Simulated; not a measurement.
# Bi2P5: a trial structure relaxed, part 3 of 3

Aim: relax a trial structure of Bi2P5 and see where it ends.

DFT PBE, scalar-relativistic, plane waves, PAW. The steps go on from the part before.

### Step 4. Relaxation on the finer mesh

The end of the coarse run is made exact in the group found at a tolerance of 0.06 Å and reduced to its primitive cell.

The input, input.yaml:

```yaml
crystal:
  lattice:
    - [0.0, 5.5415327403, 5.5415327403]
    - [5.5415327403, 0.0, 5.5415327403]
    - [5.5415327403, 5.5415327403, 0.0]
  atoms:
    - { symbol: Bi, position: [0.625, 0.625, 0.625] }
    - { symbol: Bi, position: [0.125, 0.625, 0.625] }
    - { symbol: Bi, position: [0.625, 0.625, 0.125] }
    - { symbol: Bi, position: [0.625, 0.125, 0.625] }
    - { symbol: P, position: [0.25, 0.25, 0.25] }
    - { symbol: P, position: [0.0, 0.0, 0.0] }
    - { symbol: P, position: [0.3665728151, 0.3665728151, 0.3665728151] }
    - { symbol: P, position: [0.3497184452, 0.8834271849, 0.8834271849] }
    - { symbol: P, position: [0.3665728151, 0.3665728151, 0.9002815548] }
    - { symbol: P, position: [0.8834271849, 0.3497184452, 0.8834271849] }
    - { symbol: P, position: [0.9002815548, 0.3665728151, 0.3665728151] }
    - { symbol: P, position: [0.8834271849, 0.8834271849, 0.8834271849] }
    - { symbol: P, position: [0.3665728151, 0.9002815548, 0.3665728151] }
    - { symbol: P, position: [0.8834271849, 0.8834271849, 0.3497184452] }
basis:
  ecutwfc: 420
kpoints:
  mp_grid: { grid: [6, 6, 6] }
hamiltonian:
  xc: pbe
scf:
  occupations: { method: gaussian, width: 0.1 }
output:
  forces: true
  stress: true
  eigenvalues: true
relax:
  adjacent_minimum: "off"
  f_tol: 0.01
  max_steps: 80
  cell: { stress_tol: 0.05 }
```

The run is started by

```sh
> dft run input.yaml --threads 1 --pin off --max-ram 2560MiB --backend cpu --events-out ev --progress --plain --runs-dir out
```

Output:

```text
Warning: RAYON_NUM_THREADS=1 ignored (pool sized by the plan → 1); use --threads N
Engine: dft, x86_64-unknown-linux-gnu
Pseudopotentials: kind: paw
Pseudopotential: Bi, paw, valence charge 15, recommended cutoff 420 eV (normal), Bi.paw
Pseudopotential: P, paw, valence charge 5, recommended cutoff 420 eV (normal), P.paw
Functional definition: PBE
  parameter kappa = 0.804
  parameter beta = 0.06672455060314922
  exchange = pbe_x(kappa = kappa, mu = beta*pi^2/3)
  correlation = pbe_c(beta = beta)
Crystal: 14 atoms, lattice volume = 340.345 Å³
Basis set: ecut = 420 eV, 6615 PW (Γ), exchange–correlation on 108×108×108 points (8 copies of the dense FFT grid, shifted against one another)
Bands: 69, of which v1, the nominal top of the filled ones, is band 55 counted from 1 (54 counted from 0)
Symmetry: 48 space group operations
Space group: Fd-3m (ITA 227), of the structure as read, at distance tolerance 7.0e-5 Å
k-points: 16 of 216
Non-local potential: Bi, projectors of the file, l = 0: 2, l = 1: 2, l = 2: 2, l = 3: 2
Non-local potential: P, projectors of the file, l = 0: 2, l = 1: 2, l = 2: 2
PAW form: soft (Blöchl's): semilocal exchange-correlation on the pseudo side does not see the compensation charge
PAW one-centre angular grid: Bi, 590 points (default); XC on 64 Gauss nodes
PAW one-centre angular grid: P, 110 points (default); XC on 64 Gauss nodes
Initial density: superposition of atomic densities (neutral atoms: chi_scale 0, normalization atom), corrected by the library's trained network
Initial wavefunctions: pseudopotential atomic-orbital guess
Functional: x = pbe(κ = 0.804, μ = 0.2195149727645171), c = pbe(β = 0.06672455060314922)
SCF iter   1: F=—  HF=-57137.491244 eV  |F-HF|=—  |Δ(HF+E_count)|=         —  Δρ=3.52e-3  dr2=9.52e-2  ethr=1.77e-3  ⟨swp⟩=11.1  Hψ=5833  notcnv=0
preconditioner: auto → Kerker (q_TF=auto, 2.260 Å⁻¹)  [metal: Δε(μ)=0.006 eV  Ē_g=7.902 eV  σ=0.100 eV  W_gap=0.04  n_scr=58 (ndim 8)  ℏωp=16.8 eV  f_vac=0.002  D(μ)=11.95/eV (n_scr^D=88)]
SCF iter   2: F=—  HF=-57137.472626 eV  |F-HF|=—  |Δ(HF+E_count)|=   1.86e-2  Δρ=2.09e-3  dr2=3.95e-2  ethr=8.66e-5  ⟨swp⟩=2.0  Hψ=1475  notcnv=0  defer=6
SCF iter   3: F=—  HF=-57137.466423 eV  |F-HF|=—  |Δ(HF+E_count)|=   6.20e-3  Δρ=5.06e-4  dr2=1.01e-3  ethr=3.59e-5  ⟨swp⟩=2.1  Hψ=1401  notcnv=0  defer=6
SCF iter   4: F=—  HF=-57137.466038 eV  |F-HF|=—  |Δ(HF+E_count)|=   3.86e-4  Δρ=1.87e-4  dr2=8.88e-5  ethr=9.17e-7  ⟨swp⟩=4.0  Hψ=2472  notcnv=0  defer=6
SCF iter   5: F=—  HF=-57137.465957 eV  |F-HF|=—  |Δ(HF+E_count)|=   8.08e-5  Δρ=4.54e-5  dr2=9.49e-6  ethr=8.08e-8  ⟨swp⟩=2.0  Hψ=1864  notcnv=0  defer=6
SCF iter   6: F=—  HF=-57137.465959 eV  |F-HF|=—  |Δ(HF+E_count)|=   2.32e-6  Δρ=1.75e-5  dr2=3.70e-6  ethr=8.63e-9  ⟨swp⟩=2.9  Hψ=1924  notcnv=0  defer=6
SCF iter   7: F=—  HF=-57137.465960 eV  |F-HF|=—  |Δ(HF+E_count)|=   3.73e-7  Δρ=5.26e-6  dr2=3.22e-7  ethr=3.36e-9  ⟨swp⟩=2.0  Hψ=1299  notcnv=0  defer=6
SCF iter   8: F=-57137.465960 eV  HF=-57137.465960 eV  |F-HF|=6.91e-10  |Δ(HF+E_count)|=   1.78e-7  Δρ=2.23e-6  dr2=1.73e-8  ethr=9.09e-11  ⟨swp⟩=14.6  Hψ=5957  notcnv=0
SCF 1 converged in 8 iterations: F = -57137.465960 eV  dr2 = 1.73e-8
relax step   1: F+E_penalty+E_count = -57137.46595989 eV  Δ(F+E_penalty+E_count) = +0.000e0 eV  max|allowed force component| = 1.641e-2 eV/Å  Δτ_max = 0.0000 Å  P = -0.095 GPa  Ω = 340.345 Å³  (8 SCF iters, dr2 threshold 1.00e-7 eV, accepted)
Crystal: 14 atoms, lattice volume = 338.786 Å³
Initial density: handed on by an earlier stage of this run
Initial wavefunctions: those handed on with the density
iter 1 solved again at ethr=3.88e-7 eV; its pass at ethr=3.10e-3 eV (dr2=4.27e-4 eV) is discarded
SCF iter   1: F=—  HF=-57137.466057 eV  |F-HF|=—  |Δ(HF+E_count)|=         —  Δρ=2.95e-4  dr2=4.90e-4  ethr=3.88e-7  ⟨swp⟩=3.2  Hψ=5765  notcnv=0
preconditioner: auto → Kerker (q_TF=auto, 2.262 Å⁻¹)  [metal: Δε(μ)=0.018 eV  Ē_g=7.924 eV  σ=0.100 eV  W_gap=0.10  n_scr=58 (ndim 8)  ℏωp=16.9 eV  f_vac=0.001  D(μ)=11.57/eV (n_scr^D=88)]
SCF iter   2: F=—  HF=-57137.466008 eV  |F-HF|=—  |Δ(HF+E_count)|=   4.90e-5  Δρ=1.73e-4  dr2=1.70e-4  ethr=3.88e-7  ⟨swp⟩=1.2  Hψ=1114  notcnv=0
SCF iter   3: F=—  HF=-57137.465974 eV  |F-HF|=—  |Δ(HF+E_count)|=   3.44e-5  Δρ=3.21e-5  dr2=6.03e-6  ethr=1.55e-7  ⟨swp⟩=2.0  Hψ=1444  notcnv=0
SCF iter   4: F=—  HF=-57137.465894 eV  |F-HF|=—  |Δ(HF+E_count)|=   7.95e-5  Δρ=9.53e-6  dr2=6.06e-7  ethr=5.48e-9  ⟨swp⟩=2.0  Hψ=1708  notcnv=0
SCF iter   5: F=—  HF=-57137.465894 eV  |F-HF|=—  |Δ(HF+E_count)|=   2.70e-7  Δρ=3.66e-6  dr2=9.25e-8  ethr=5.51e-10  ⟨swp⟩=2.0  Hψ=1585  notcnv=0
SCF iter   6: F=-57137.465894 eV  HF=-57137.465894 eV  |F-HF|=4.38e-9  |Δ(HF+E_count)|=   7.70e-8  Δρ=9.76e-7  dr2=7.43e-9  ethr=2.06e-11  ⟨swp⟩=9.0  Hψ=5150  notcnv=0
SCF 2 converged in 6 iterations: F = -57137.465894 eV  dr2 = 7.43e-9
relax step   2: F+E_penalty+E_count = -57137.46589440 eV  Δ(F+E_penalty+E_count) = +6.549e-5 eV  max|allowed force component| = 9.509e-3 eV/Å  Δτ_max = 0.0041 Å  P = +0.202 GPa  Ω = 338.786 Å³  energy of the carried Pulay correction = +2.473e-4 eV  (6 SCF iters, dr2 threshold 2.26e-8 eV, rejected (line search))
Crystal: 14 atoms, lattice volume = 339.810 Å³
iter 1 solved again at ethr=9.32e-8 eV; its pass at ethr=3.10e-3 eV (dr2=1.03e-4 eV) is discarded
SCF iter   1: F=—  HF=-57137.466578 eV  |F-HF|=—  |Δ(HF+E_count)|=         —  Δρ=1.59e-4  dr2=1.21e-4  ethr=9.32e-8  ⟨swp⟩=3.8  Hψ=5828  notcnv=0
preconditioner: auto → Kerker (q_TF=auto, 2.261 Å⁻¹)  [metal: Δε(μ)=0.017 eV  Ē_g=7.909 eV  σ=0.100 eV  W_gap=0.10  n_scr=58 (ndim 8)  ℏωp=16.9 eV  f_vac=0.001  D(μ)=11.71/eV (n_scr^D=88)]
SCF iter   2: F=—  HF=-57137.466567 eV  |F-HF|=—  |Δ(HF+E_count)|=   1.17e-5  Δρ=9.63e-5  dr2=4.64e-5  ethr=9.32e-8  ⟨swp⟩=1.1  Hψ=1105  notcnv=0
SCF iter   3: F=—  HF=-57137.466539 eV  |F-HF|=—  |Δ(HF+E_count)|=   2.79e-5  Δρ=1.74e-5  dr2=1.71e-6  ethr=4.21e-8  ⟨swp⟩=2.0  Hψ=1463  notcnv=0
SCF iter   4: F=—  HF=-57137.466492 eV  |F-HF|=—  |Δ(HF+E_count)|=   4.69e-5  Δρ=5.28e-6  dr2=1.86e-7  ethr=1.56e-9  ⟨swp⟩=2.0  Hψ=1677  notcnv=0
SCF iter   5: F=—  HF=-57137.466492 eV  |F-HF|=—  |Δ(HF+E_count)|=   1.06e-7  Δρ=1.77e-6  dr2=2.68e-8  ethr=1.69e-10  ⟨swp⟩=2.0  Hψ=1666  notcnv=0
SCF iter   6: F=—  HF=-57137.466492 eV  |F-HF|=—  |Δ(HF+E_count)|=   1.91e-8  Δρ=5.29e-7  dr2=2.52e-9  ethr=2.43e-11  ⟨swp⟩=2.0  Hψ=1690  notcnv=0
SCF iter   7: F=—  HF=-57137.466492 eV  |F-HF|=—  |Δ(HF+E_count)|=   1.80e-9  Δρ=1.65e-7  dr2=2.01e-10  ethr=2.29e-12  ⟨swp⟩=2.1  Hψ=1675  notcnv=0
SCF iter   8: F=-57137.466492 eV  HF=-57137.466492 eV  |F-HF|=1.46e-11  |Δ(HF+E_count)|=  1.46e-10  Δρ=3.96e-8  dr2=7.31e-12  ethr=1.00e-12  ⟨swp⟩=8.1  Hψ=4926  notcnv=0
SCF 3 converged in 8 iterations: F = -57137.466492 eV  dr2 = 7.31e-12
relax step   3: F+E_penalty+E_count = -57137.46649187 eV  Δ(F+E_penalty+E_count) = -5.320e-4 eV  max|allowed force component| = 1.206e-3 eV/Å  Δτ_max = 0.0024 Å  P = +0.006 GPa  Ω = 339.810 Å³  energy of the carried Pulay correction = +8.484e-5 eV  (8 SCF iters, accepted)
Initial wavefunctions: pseudopotential atomic-orbital guess (no wavefunctions were taken with the density)
iter 1 solved again at ethr=7.78e-7 eV; its pass at ethr=3.10e-3 eV (dr2=8.56e-4 eV) is discarded
SCF iter   1: F=—  HF=-57137.466403 eV  |F-HF|=—  |Δ(HF+E_count)|=         —  Δρ=3.31e-6  dr2=2.14e-8  ethr=7.78e-7  ⟨swp⟩=4.2  Hψ=8647  notcnv=0
eigensolver tolerance schedule: the retry pair's looser diagonalisation over-reported the residual by 39938.55 of it (diagonalisation noise at an unbounded share of the residual, at the tolerance the schedule requests for it); recorded, not acted on — ethr = c·dr2/N_el stays at c = 1.0e-1
SCF iter   2: F=—  HF=-57137.466365 eV  |F-HF|=—  |Δ(HF+E_count)|=   3.84e-5  Δρ=2.62e-6  dr2=1.17e-8  ethr=1.95e-11  ⟨swp⟩=5.6  Hψ=3900  notcnv=0
SCF iter   3: F=—  HF=-57137.466365 eV  |F-HF|=—  |Δ(HF+E_count)|=   2.95e-9  Δρ=1.89e-6  dr2=5.28e-9  ethr=1.06e-11  ⟨swp⟩=1.7  Hψ=1459  notcnv=0
SCF iter   4: F=—  HF=-57137.466365 eV  |F-HF|=—  |Δ(HF+E_count)|=  5.75e-10  Δρ=6.77e-7  dr2=1.09e-9  ethr=4.80e-12  ⟨swp⟩=2.0  Hψ=2061  notcnv=0
SCF iter   5: F=—  HF=-57137.466365 eV  |F-HF|=—  |Δ(HF+E_count)|=  3.42e-10  Δρ=3.85e-7  dr2=3.31e-10  ethr=1.00e-12  ⟨swp⟩=2.9  Hψ=2102  notcnv=0
SCF iter   6: F=-57137.466365 eV  HF=-57137.466365 eV  |F-HF|=7.28e-11  |Δ(HF+E_count)|=  1.02e-10  Δρ=1.42e-7  dr2=4.77e-11  ethr=1.00e-12  ⟨swp⟩=9.1  Hψ=4955  notcnv=0
SCF 4 converged in 6 iterations: F = -57137.466365 eV  dr2 = 4.77e-11
relax step   4: F+E_penalty+E_count = -57137.46636484 eV  Δ(F+E_penalty+E_count) = +1.270e-4 eV  max|allowed force component| = 1.209e-3 eV/Å  Δτ_max = 0.0000 Å  P = +0.006 GPa  Ω = 339.810 Å³  stress off target by 5.81e-3 GPa  SCF on the basis re-selected at this cell (its energy is not comparable with the rows above)  (6 SCF iters)
basis re-selected at this cell: Δ(F+E_penalty+E_count) = +1.270e-4 eV, ΔP = -0.000 GPa vs the last step (what re-selecting the basis moved, of the pressure what is left beyond the Pulay correction that the steps carried, after the strain that the cell walked since its last selection, with what the two solves' SCF thresholds leave and, on support functions, any second-order correction that the steps lacked; it is no measure of the basis error at this ecutwfc). This SCF's stress stands 5.81e-3 GPa from its target on what of the cell is left free (relax.cell.stress_tol is 5.00e-2 GPa) and its largest allowed force component is 1.21e-3 eV/Å (relax.f_tol is 1.00e-2 eV/Å): within both
SCF converged after 6 iterations
Free energy (F): -57137.466365 eV
Harris-Foulkes:  -57137.466365 eV  (|F-HF|=7.28e-11)
Internal energy: -57137.407838 eV  (E = F + TS)
E sigma→0 (E₀):  -57137.437101 eV
Entropy (-TS):   -0.058527 eV (-4.181 meV/atom)
Fermi energy:    7.614001 eV
--- Per-component energies (eV) ---
  E_band       = -465.640455
  E_kinetic    = 1895.631886
  E_local      = -7918.311558  (includes V_loc(G=0)·N_el)
  E_nonlocal   = 2584.865292
  E_hartree    = 2684.385817
  E_xc         = -1212.141266
  E_vxc        = -1174.186479  (∫ρ·V_xc dr)
  E_paw        = -48347.499113  (= ΣΔE_a)
  E_vpaw       = -1222.410072  (= ΣTr[D̂ρ^β])
  E_aug_tail   = -0.001742  (compensation charges beyond the density's cutoff)
  E_ewald      = -6824.337153
  E_smearing   = -0.058527  (= −TS)
  E_closure    = 0.000000  (closes the sum)
  Σ components = -57137.466365   (vs F -57137.466365, Δ=0.00e0)
--- Forces (eV/Å), atoms counted from 1 ---
  atom   1  Bi     0.00000000    -0.00000000     0.00000000
  atom   2  Bi     0.00000000    -0.00000000     0.00000000
  atom   3  Bi     0.00000000    -0.00000000     0.00000000
  atom   4  Bi     0.00000000    -0.00000000     0.00000000
  atom   5  P      0.00000000     0.00000000    -0.00000000
  atom   6  P     -0.00000000    -0.00000000     0.00000000
  atom   7  P      0.00120856     0.00120856     0.00120856
  atom   8  P     -0.00120856     0.00120856     0.00120856
  atom   9  P     -0.00120856    -0.00120856     0.00120856
  atom  10  P      0.00120856    -0.00120856     0.00120856
  atom  11  P      0.00120856    -0.00120856    -0.00120856
  atom  12  P     -0.00120856    -0.00120856    -0.00120856
  atom  13  P     -0.00120856     0.00120856    -0.00120856
  atom  14  P      0.00120856     0.00120856    -0.00120856
  max |Σ_I F_I| component: 1.17e-16 eV/Å
--- Stress (GPa, compression-positive) ---
        0.005810      -0.000000      -0.000000
       -0.000000       0.005810      -0.000000
       -0.000000      -0.000000       0.005810
  P = ⅓ Tr σ = 0.0058 GPa (0.058 kbar)
--- Band table (eV; the first three rows and the last of 16) ---
  k-point 0: bands = ["-15.2369", "-15.2369", "-15.2369", "-15.2262", "-15.2205", "-15.2205", "-15.1844", "-15.1844", "-15.1844", "-15.1838", "-15.1838", "-15.1838", "-15.1712", "-15.1712", "-15.1712", "-15.1708", "-15.1708", "-15.1521", "-15.1521", "-15.1521", "-6.2801", "-5.4353", "-4.2900", "-3.4242", "-3.4242", "-3.4242", "-2.6776", "-2.6776", "-2.6776", "-1.6665", "-1.6665", "-1.6665", "-0.6881", "2.8589", "2.8589", "2.8589", "2.9221", "2.9221", "2.9534", "4.0164", "4.0164", "4.0164", "5.3800", "5.3800", "5.3800", "5.7361", "6.3985", "6.3985", "6.3985", "6.8017", "6.8017", "6.8017", "7.4261", "7.4261", "7.8281", "7.8281", "7.8281", "8.3910", "8.3910", "8.3910", "9.1636", "10.3894", "10.3894", "10.3894", "10.4383", "10.4383", "11.2221", "11.2221", "11.2221"]
  k-point 1: bands = ["-15.2363", "-15.2343", "-15.2343", "-15.2239", "-15.2191", "-15.2191", "-15.1863", "-15.1863", "-15.1848", "-15.1844", "-15.1832", "-15.1832", "-15.1731", "-15.1715", "-15.1715", "-15.1710", "-15.1710", "-15.1544", "-15.1544", "-15.1521", "-6.2083", "-5.4466", "-4.4542", "-3.6293", "-3.4671", "-3.4671", "-2.6140", "-2.6140", "-2.4443", "-1.6750", "-1.6750", "-1.5320", "-0.4281", "2.0512", "2.8369", "2.8369", "3.0697", "3.0697", "3.3113", "3.8261", "3.8261", "3.9722", "5.4205", "5.4809", "5.4809", "5.5275", "6.4707", "6.4707", "6.6222", "6.6320", "6.6320", "6.9207", "7.2685", "7.2685", "7.5021", "7.5021", "7.6872", "8.5623", "8.8096", "8.8096", "9.3726", "10.3115", "10.3115", "10.3274", "10.6381", "10.6381", "10.8780", "10.8780", "11.4269"]
  k-point 2: bands = ["-15.2356", "-15.2294", "-15.2294", "-15.2174", "-15.2141", "-15.2141", "-15.1924", "-15.1924", "-15.1888", "-15.1844", "-15.1818", "-15.1818", "-15.1762", "-15.1722", "-15.1722", "-15.1707", "-15.1707", "-15.1595", "-15.1595", "-15.1521", "-6.0066", "-5.5037", "-4.8092", "-3.8131", "-3.5377", "-3.5377", "-2.5045", "-2.5045", "-2.2541", "-1.6858", "-1.6858", "-1.1167", "0.1697", "1.2889", "2.7415", "2.7415", "2.7711", "3.4479", "3.4479", "3.6104", "3.6104", "3.8751", "5.3445", "5.3445", "5.5119", "5.7582", "6.1873", "6.1873", "6.5128", "6.7740", "6.7740", "6.9555", "6.9555", "7.4211", "7.4547", "7.5424", "7.5424", "8.8112", "8.8112", "8.9464", "9.4437", "10.2974", "10.2974", "10.5423", "11.0009", "11.0009", "11.1910", "11.2169", "11.2169"]
  k-point 15: bands = ["-15.2268", "-15.2268", "-15.2181", "-15.2181", "-15.2049", "-15.2049", "-15.2003", "-15.2003", "-15.1922", "-15.1922", "-15.1802", "-15.1802", "-15.1766", "-15.1766", "-15.1717", "-15.1717", "-15.1667", "-15.1667", "-15.1599", "-15.1599", "-5.6005", "-5.6005", "-4.8172", "-4.8172", "-3.5579", "-3.5579", "-2.2580", "-2.2580", "-1.8814", "-1.8814", "-0.8781", "-0.8781", "0.2404", "0.2404", "2.6794", "2.6794", "3.1077", "3.1077", "3.5203", "3.5203", "4.0624", "4.0624", "4.8184", "4.8184", "5.6509", "5.6509", "5.8682", "5.8682", "6.0797", "6.0797", "6.6785", "6.6785", "7.2915", "7.2915", "8.0966", "8.0966", "8.6261", "8.6261", "9.4545", "9.4545", "9.8808", "9.8808", "10.5050", "10.5050", "10.9501", "10.9501", "11.0824", "11.0824", "11.3641"]
--- Relaxed structure (3 steps of the walk, 2 accepted, 1 SCFs on fresh bases) ---
  F+E_penalty+E_count = -57137.46636484 eV   max|allowed force component| = 1.209e-3 eV/Å   (the final SCF, on the basis selected at the relaxed cell)
  cell:  # Å, volume = 339.8096 Å³
    - [-2.5476860164477946e-34, 5.53862412281728, 5.53862412281728]
    - [5.53862412281728, -2.5476860164477963e-35, 5.53862412281728]
    - [5.53862412281728, 5.53862412281728, 2.0381488131582358e-34]
  atoms:
    - { symbol: Bi, position: [0.625, 0.625, 0.625] }
    - { symbol: Bi, position: [0.125, 0.625, 0.625] }
    - { symbol: Bi, position: [0.625, 0.625, 0.125] }
    - { symbol: Bi, position: [0.625, 0.125, 0.625] }
    - { symbol: P, position: [0.25, 0.25, 0.25] }
    - { symbol: P, position: [6.987508325738156e-21, -4.192504995442899e-21, -6.987508325738144e-21] }
    - { symbol: P, position: [0.3666997814640506, 0.3666997814640506, 0.3666997814640506] }
    - { symbol: P, position: [0.35009934439215173, 0.8833002185359494, 0.8833002185359494] }
    - { symbol: P, position: [0.3666997814640506, 0.3666997814640506, 0.8999006556078483] }
    - { symbol: P, position: [0.8833002185359494, 0.35009934439215173, 0.8833002185359494] }
    - { symbol: P, position: [0.8999006556078483, 0.3666997814640506, 0.3666997814640506] }
    - { symbol: P, position: [0.8833002185359494, 0.8833002185359494, 0.8833002185359494] }
    - { symbol: P, position: [0.3666997814640506, 0.8999006556078483, 0.3666997814640506] }
    - { symbol: P, position: [0.8833002185359494, 0.8833002185359494, 0.35009934439215173] }
```

Wall time 7.1 min (1 thread of Intel Xeon at 2.50GHz (Skylake/Cascade Lake), shared host); peak memory 0.73 GiB.

Step by step:

| step | energy from step 1 (eV/cell) | largest force component (eV/Å) | pressure (GPa) | volume (Å³) |
| --- | --- | --- | --- | --- |
| 1 | 0.0000 | 0.0164 | -0.10 | 340.35 |
| 2 | 0.0001 | 0.0095 | 0.20 | 338.79 |
| 3 | -0.0005 | 0.0012 | 0.01 | 339.81 |
| 4 | -0.0004 | 0.0012 | 0.01 | 339.81 |

Step 1 is the start. Step 4 repeats the geometry before it on a plane-wave basis chosen anew for that cell, so its energy need not be comparable with the rows above. Step 2 was tried and not accepted.

|  | before | after | change |
| --- | --- | --- | --- |
| a (Å) | 7.837 | 7.833 | -0.1 % |
| b (Å) | 7.837 | 7.833 | -0.1 % |
| c (Å) | 7.837 | 7.833 | -0.1 % |
| volume (Å³/atom) | 24.31 | 24.27 | -0.2 % |
| shortest distance (Å) | 2.238 | 2.239 | +0.1 % |
| space group (0.01 Å) | Fd-3m | Fd-3m | same |

Forces and stress were held to the start's 48 operations: a distortion of lower symmetry was not tested.

### Step 5. Results

The summary covers parts 1 to 3. Changes of volume or cell count from the first structure of part 1.

| quantity | value |
| --- | --- |
| symmetry at the end (tolerance 0.05 Å) | space group Fd-3m (No. 227) |
| conventional cell | a = 11.077 Å, b = 11.077 Å, c = 11.077 Å, α = 90.00°, β = 90.00°, γ = 90.00° |
| volume | 24.27 Å³/atom |
| energy over the elements, black P | +0.39 eV/atom |
| gap on the mesh | none (metal) |

**Reading.** The space group Fd-3m (No. 227) is kept, and the volume per atom grows by 17.0 % from the first guess. The formation energy is positive, so the separate elements lie lower. No finished test with a distortion of lower symmetry is shown, so the end may be a saddle point. Spin-orbit coupling is left out for Bi.
